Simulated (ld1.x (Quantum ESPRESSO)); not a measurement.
**Pseudopotential generation for cadmium: ultrasoft, PBE**

Do these settings give a usable potential? It is generated, then checked for transferability, scattering, ghosts and hardness.

The numbers are computed with ld1.x (Quantum ESPRESSO) 7.5 (PBE, fully relativistic, spin-unpolarised reference atom).

### Step 1. Starting point

Typed settings, in words:

```
element                 : cadmium (Cd, Z = 48)
type                    : ultrasoft
frozen core             : [Kr]
valence charge          : 12
reference configuration : 4d10 5s2 5p0
partial waves           : 5s (bound): rcut 1.80, rcutus 2.10 bohr; 5s channel at 0.55 Ry: rcut 1.80, rcutus 2.10 bohr; 5p (bound, empty): rcut 2.65, rcutus 3.55 bohr; 5p channel at 5.2 Ry: rcut 2.65, rcutus 3.55 bohr; 4d (bound): rcut 1.70, rcutus 2.05 bohr; 4d channel at 0.05 Ry: rcut 1.70, rcutus 2.05 bohr
local potential         : all-electron potential smoothed inside 1.75 bohr (lloc = -1)
core correction         : not asked for
augmentation charge     : PSQ, inside the norm-conserving radii
```

The outer shells as boxes (Hund's rule for the drawing; the calculation is spin-unpolarised):

```
[Kr] core
4d [↑↓][↑↓][↑↓][↑↓][↑↓]
5s [↑↓]
5p [  ][  ][  ]
```

An earlier all-electron run gives the scale for the radii.

All-electron outer shells of the reference configuration (PBE, scalar-relativistic, ld1.x):

| shell | level (eV) | outermost node (bohr) | outermost maximum (bohr) |
| --- | --- | --- | --- |
| 4s | -105.92 | 0.43 | 0.79 |
| 4p | -66.97 | 0.43 | 0.84 |
| 4d | -11.73 | 0.42 | 0.98 |
| 5s | -5.66 | 1.07 | 2.35 |
| 5p | -1.18 | 1.20 | 3.33 |

### Step 2. Generating the potential

Cd.in reads:

```
 &input
   title='Cd', zed=48., rel=2, dft='PBE', iswitch=3,
   config='[Kr] 4d10 5s2 5p0', rel_dist='average',
   nld=5, rlderiv=3.85, eminld=-3.0, emaxld=5.0, deld=0.02
 /
 &inputp
   pseudotype=3, tm=.true., lloc=-1, rcloc=1.75,
   nlcc=.false.,
   which_augfun='PSQ', rmatch_augfun_nc=.true.,
   file_pseudopw='Cd.UPF', file_wfcaegen='ae.wfc', file_wfcncgen='nc.wfc', file_beta='beta', file_chi='chi', file_wfcusgen='us.wfc'
 /
6
5S  1  0   2.00   0.00  1.80  2.10  0.0
5S  1  0   0.00   0.55  1.80  2.10  0.0
5P  2  1   0.00   0.00  2.65  3.55  0.0
5P  2  1   0.00   5.20  2.65  3.55  0.0
4D  3  2  10.00   0.00  1.70  2.05  0.0
4D  3  2   0.00   0.05  1.70  2.05  0.0
 &test
   configts(1)='4d10 5s2 5p0'
 /
```

Launch:

```bash
$ ld1.x < Cd.in > Cd.out
```

What the program wrote to Cd.out (without the banner and most projector matrices):

```text
     Program LD1 v.7.5
     --------------------------- All-electron run ----------------------------

     Cd
     dirac relativistic calculation

     atomic number is 48.00
     dft =PBE   lsd =0 sic =0 latt =0  beta=0.20 tr2=1.0E-14
     Exchange-correlation= PBE
                           (   1   4   3   4   0   0   0)
     mesh =1239 r(mesh) =  99.86297 a.u. xmin = -7.00 dx = 0.01250
     1 Ry =  13.60569312 eV, c = 137.03599908

     n l j   nl                  e(Ry)          e(Ha)          e(eV)
     Spin orbit split results
     1 0 0.5 1S 1( 2.00)     -1948.4179      -974.2090    -26509.5765
     2 0 0.5 2S 1( 2.00)      -289.1858      -144.5929     -3934.5726
     2 1 0.5 2P 1( 2.00)      -269.2075      -134.6037     -3662.7545
     2 1 1.5 2P 1( 4.00)      -255.0617      -127.5308     -3470.2911
     3 0 0.5 3S 1( 2.00)       -53.9013       -26.9506      -733.3641
     3 1 0.5 3P 1( 2.00)       -45.8970       -22.9485      -624.4609
     3 1 1.5 3P 1( 4.00)       -43.3707       -21.6854      -590.0890
     4 0 0.5 4S 1( 2.00)        -7.7798        -3.8899      -105.8498
     4 1 0.5 4P 1( 2.00)        -5.2149        -2.6074       -70.9519
     4 1 1.5 4P 1( 4.00)        -4.7869        -2.3934       -65.1288
     3 2 1.5 3D 1( 4.00)       -29.2113       -14.6056      -397.4399
     3 2 2.5 3D 1( 6.00)       -28.6980       -14.3490      -390.4557
     4 2 1.5 4D 1( 4.00)        -0.8932        -0.4466       -12.1522
     4 2 2.5 4D 1( 6.00)        -0.8420        -0.4210       -11.4558
     5 0 0.5 5S 1( 2.00)        -0.4160        -0.2080        -5.6594
     5 1 0.5 5P 1( 0.00)        -0.0959        -0.0480        -1.3049
     5 1 1.5 5P 1( 0.00)        -0.0832        -0.0416        -1.1322
     Averaged results
     1 0     1S 1( 2.00)     -1948.4179      -974.2090    -26509.5765
     2 0     2S 1( 2.00)      -289.1858      -144.5929     -3934.5726
     2 1     2P 1( 6.00)      -259.7770      -129.8885     -3534.4456
     3 0     3S 1( 2.00)       -53.9013       -26.9506      -733.3641
     3 1     3P 1( 6.00)       -44.2128       -22.1064      -601.5463
     4 0     4S 1( 2.00)        -7.7798        -3.8899      -105.8498
     4 1     4P 1( 6.00)        -4.9295        -2.4648       -67.0699
     3 2     3D 1(10.00)       -28.9033       -14.4516      -393.2494
     4 2     4D 1(10.00)        -0.8625        -0.4312       -11.7343
     5 0     5S 1( 2.00)        -0.4160        -0.2080        -5.6594
     5 1     5P 1( 0.00)        -0.0874        -0.0437        -1.1898

     final scf error:  7.1E-15 reached in  31 iterations

     Etot =  -11192.077003 Ry,   -5596.038502 Ha, -152275.965116 eV

     Ekin =   11736.546759 Ry,    5868.273380 Ha,  159683.853528 eV
     Encl =  -27154.970383 Ry,  -13577.485192 Ha, -369462.193797 eV
     Eh   =    4535.729649 Ry,    2267.864824 Ha,   61711.745690 eV
     Exc  =    -309.383028 Ry,    -154.691514 Ha,   -4209.370537 eV

     normalization and overlap integrals

     s(1S/1S) =  1.000000  <r> =   0.0304  <r2> =    0.0012  r(max) =   0.0196
     s(2S/2S) =  1.000000  <r> =   0.1313  <r2> =    0.0204  r(max) =   0.1112
     s(2P/2P) =  1.000000  <r> =   0.1112  <r2> =    0.0152  r(max) =   0.0866
     s(2P/2P) =  1.000000  <r> =   0.1164  <r2> =    0.0165  r(max) =   0.0899
     s(3S/3S) =  1.000000  <r> =   0.3580  <r2> =    0.1468  r(max) =   0.3259
     s(3P/3P) =  1.000000  <r> =   0.3494  <r2> =    0.1420  r(max) =   0.3100
     s(3P/3P) =  1.000000  <r> =   0.3604  <r2> =    0.1508  r(max) =   0.3218
     s(4S/4S) =  1.000000  <r> =   0.8792  <r2> =    0.8760  r(max) =   0.7916
     s(4P/4P) =  1.000000  <r> =   0.9392  <r2> =    1.0110  r(max) =   0.8322
     s(4P/4P) =  1.000000  <r> =   0.9703  <r2> =    1.0795  r(max) =   0.8533
     s(3D/3D) =  1.000000  <r> =   0.3327  <r2> =    0.1318  r(max) =   0.2635
     s(3D/3D) =  1.000000  <r> =   0.3362  <r2> =    0.1344  r(max) =   0.2668
     s(4D/4D) =  1.000000  <r> =   1.2774  <r2> =    1.9925  r(max) =   0.9790
     s(4D/4D) =  1.000000  <r> =   1.2983  <r2> =    2.0628  r(max) =   0.9913
     s(5S/5S) =  1.000000  <r> =   2.8997  <r2> =    9.7621  r(max) =   2.3486
     s(5P/5P) =  1.000000  <r> =   4.3994  <r2> =   23.4096  r(max) =   3.2101
     s(5P/5P) =  1.000000  <r> =   4.6381  <r2> =   26.0341  r(max) =   3.3747

     ------------------------ End of All-electron run ------------------------

     --------------------- Generating US pseudopotential ---------------------

      Generating local potential from pseudized AE potential:
      Matching radius rcloc =   1.7500

      Local pseudo, rcloc= 1.740 Estimated cut-off energy=     8.36 Ry

     Fully relativistic calculation: |psi|^2

     Wfc 5S LC norm =  0.99995519 SC norm =  0.00004417 missing  0.00000064

     Wfc 5P LC norm =  0.99998185 SC norm =  0.00001809 missing  0.00000006

     Wfc 5P LC norm =  0.99998390 SC norm =  0.00001432 missing  0.00000178

     Wfc 4D LC norm =  0.99975667 SC norm =  0.00024332 missing  0.00000000

     Wfc 4D LC norm =  0.99976310 SC norm =  0.00023687 missing  0.00000003
      Wfc-us  5S rcutus= 2.125  Estimated cut-off energy=     9.51 Ry
      Wfc-us  5S rcutus= 2.125  Estimated cut-off energy=    10.84 Ry
      Wfc-us  5P rcutus= 3.592  Estimated cut-off energy=     5.88 Ry
      Wfc-us  5P rcutus= 3.592  Estimated cut-off energy=     5.84 Ry
      Wfc-us  5P rcutus= 3.592  Estimated cut-off energy=     9.93 Ry
      Wfc-us  5P rcutus= 3.592  Estimated cut-off energy=     9.70 Ry
      Wfc-us  4D rcutus= 2.073  Estimated cut-off energy=    27.77 Ry
      Wfc-us  4D rcutus= 2.073  Estimated cut-off energy=    27.71 Ry
      Wfc-us  4D rcutus= 2.073  Estimated cut-off energy=    46.00 Ry
      Wfc-us  4D rcutus= 2.073  Estimated cut-off energy=    45.14 Ry

     Q pseudized with Bessel functions
     Expected ecutrho=     144.5219 due to l1=  2   l2=  2

     ------------------- End of pseudopotential generation -------------------

     [... the all-electron block is printed once more ...]


     Computing logarithmic derivative in   3.84806
     Computing logarithmic derivative in   3.84806
     Computing the partial wave expansion
     R is outside the sphere for l=    0 j= 0.50
     R is outside the sphere for l=    0 j= 0.50
     R is outside the sphere for l=    1 j= 0.50
     R is outside the sphere for l=    1 j= 0.50
     R is outside the sphere for l=    1 j= 1.50
     R is outside the sphere for l=    1 j= 1.50
     R is outside the sphere for l=    2 j= 1.50
     R is outside the sphere for l=    2 j= 1.50
     R is outside the sphere for l=    2 j= 2.50
     R is outside the sphere for l=    2 j= 2.50

     ---------------------- Testing the pseudopotential ----------------------

     Cd
     dirac relativistic calculation

     atomic number is 48.00   valence charge is 12.00
     dft =PBE   lsd =0 sic =0 latt =0  beta=0.20 tr2=1.0E-14
     mesh =1239 r(mesh) =  99.86297 xmin = -7.00 dx = 0.01250

     n l  j  nl             e AE (Ry)       e PS (Ry)    De AE-PS (Ry)
     3 2 1.5 4D   1( 4.00)       -0.89317       -0.89317        0.00000
     3 2 2.5 4D   1( 6.00)       -0.84198       -0.84198        0.00000
     1 0 0.5 5S   1( 2.00)       -0.41596       -0.41596        0.00000
     2 1 0.5 5P   1( 0.00)       -0.09591       -0.09591       -0.00000
     2 1 1.5 5P   1( 0.00)       -0.08321       -0.08321        0.00000

     eps = 1.4E-15  iter =  4

     Etot =  -11192.077003 Ry,   -5596.038502 Ha, -152275.965116 eV
     Etotps =   -93.922707 Ry,     -46.961353 Ha,   -1277.883526 eV

     Ekin =      24.743609 Ry,      12.371805 Ha,     336.653957 eV
     Encl =    -225.255719 Ry,    -112.627859 Ha,   -3064.760181 eV
     Ehrt =      88.406030 Ry,      44.203015 Ha,    1202.825313 eV
     Ecxc =     -13.086849 Ry,      -6.543424 Ha,    -178.055649 eV
     Epseu=      31.270221 Ry,      15.635111 Ha,     425.453033 eV

     ---------------------- End of pseudopotential test ----------------------
```

It took 1.9 s on 1 thread, shared host. (Generation and the later configuration tests together.)

[end of part 1 of 2]
